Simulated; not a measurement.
# PtAu: the cost of one run

Method: DFT PBE, scalar-relativistic, plane waves, PAW.

**1. The structure to begin with**

It takes space group P-6m2 (No. 187, hexagonal). The conventional cell has a = 2.799 Å, b = 2.799 Å, c = 4.837 Å, α = 90.00°, β = 90.00°, γ = 120.00°. Pt (site symmetry -6m2) has 6 Pt at 2.80 Å and 6 Au at 2.91 Å as nearest neighbours. Au (site symmetry -6m2) has 6 Au at 2.80 Å and 6 Pt at 2.91 Å as nearest neighbours.

Structure file:

```xyz
2
Lattice="2.7991 0.0000 0.0000 -1.3996 2.4241 0.0000 0.0000 0.0000 4.8373" Properties=species:S:1:pos:R:3 pbc="T T T"
Pt    1.3996    0.8080    0.0000
Au    0.0000    0.0000    2.4187
```

The structure comes from the Materials Project (structure only).

**2. A distortion that keeps the symmetry**

What differs from the listed cell: strain xx, yy, zz, yz, xz, xy = -2.3, -2.3, +3.7, +0.0, +0.0, +0.0 %.

input.yaml

```yaml
crystal:
  lattice:
    - [2.7340837081, 0.0, 0.0]
    - [-1.3670418541, 2.3677859473, 0.0]
    - [0.0, 0.0, 5.0151634073]
  atoms:
    - { symbol: Pt, position: [0.66666667, 0.33333333, 0.0] }
    - { symbol: Au, position: [0.0, 0.0, 0.5] }
basis:
  ecutwfc: 420
kpoints:
  mp_grid: { grid: [18, 18, 10] }
hamiltonian:
  xc: pbe
scf:
  occupations: { method: gaussian, width: 0.1 }
output:
  forces: true
  stress: true
  eigenvalues: true
```

Command:

```console
> dft run input.yaml --threads 1 --pin off --max-ram 1331MiB --backend cpu --events-out ev --progress --plain --runs-dir out
```

What time and memory should one allow on 1 thread of an x86-64 CPU, shared host?

About 24 s, with a peak of 0.47 GiB.
